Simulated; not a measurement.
**SrCaTe2: a single-point run**

Wanted: a converged single-point run for SrCaTe2, and a check of what comes out. The structure is shown as the input types it. The cell is built on a prototype (ordering on rocksalt) and needn't be the phase found in nature.

Method: density functional or hybrid calculation with the settings of its input, plane waves (as first typed).

4 further runs of the same task are left out: 2 for a known fault of the program, 2 that didn't finish.

## (1) Starting point

Symmetry: R-3m, No. 166, trigonal system. Conventional cell: a = 4.626 Å, b = 4.626 Å, c = 22.677 Å, α = 90.00°, β = 90.00°, γ = 120.00°. Around Sr (site symmetry -3m) lie 6 Te at 3.33 Å. Around Ca (site symmetry -3m) lie 6 Te at 3.22 Å. Te (site symmetry 3m) is surrounded by 3 Ca at 3.22 Å and 3 Sr at 3.33 Å.

As a file:

```
Sr Ca Te
1.0
     2.31296    1.33539    7.55898
    -2.31296    1.33539    7.55898
     0.00000   -2.67078    7.55898
Sr Ca Te
1 1 2
Direct
  0.00000 0.00000 0.00000
  0.50000 0.50000 0.50000
  0.24575 0.24575 0.24575
  0.75425 0.75425 0.75425
```

## (2) Running it

Input file input.yaml:

```yaml
crystal:
  lattice:
    - [2.3129611577, 1.335388747, 7.5589774657]
    - [-2.3129611577, 1.335388747, 7.5589774657]
    - [0.0, -2.6707774941, 7.5589774657]
  atoms:
    - { symbol: Sr, position: [1.0, 0.0, 0.0] }
    - { symbol: Ca, position: [0.5, 0.5, 0.5] }
    - { symbol: Te, position: [0.2457458688, 0.2457458688, 0.2457458688] }
    - { symbol: Te, position: [0.7542541312, 0.7542541312, 0.7542541312] }
kpoints:
  mp_grid: { grid: [4, 4, 4] }
hamiltonian:
  xc: pbe
scf:
  occupations: { method: fixed }
  n_extra_bands: 5
  max_iter: 77
output:
  forces: true
  stress: true
  eigenvalues: true
basis:
  ecutwfc: 120
```

On the command line:

```sh
$ dft run input.yaml --threads 4 --pin off --max-ram 3686MiB --backend cpu --events-out ev --progress --plain --runs-dir out
```

Q: Will this input give a usable result? If not, why, and what should change?

The run converged and reported no error, with warnings (cutoff below recommended). Its log warns: «basis.ecutwfc = 120 eV is below the records' recommended 420 eV ...»

Look at the input: basis.ecutwfc is 120. The cutoff lies far under what these potentials need. The potentials' recommended cutoff is 420 eV.

The test: delete basis.ecutwfc (the default then holds).

Time and hardware: of two timed runs behind this (inputs of 4 atoms), the shorter took 0.34 s of wall time and the longer 0.82 s, on 4 threads of Intel Xeon 6975P-C (Granite Rapids). Among them: PBE single point, 0.82 s. The hosts were shared, and the program was a development build.
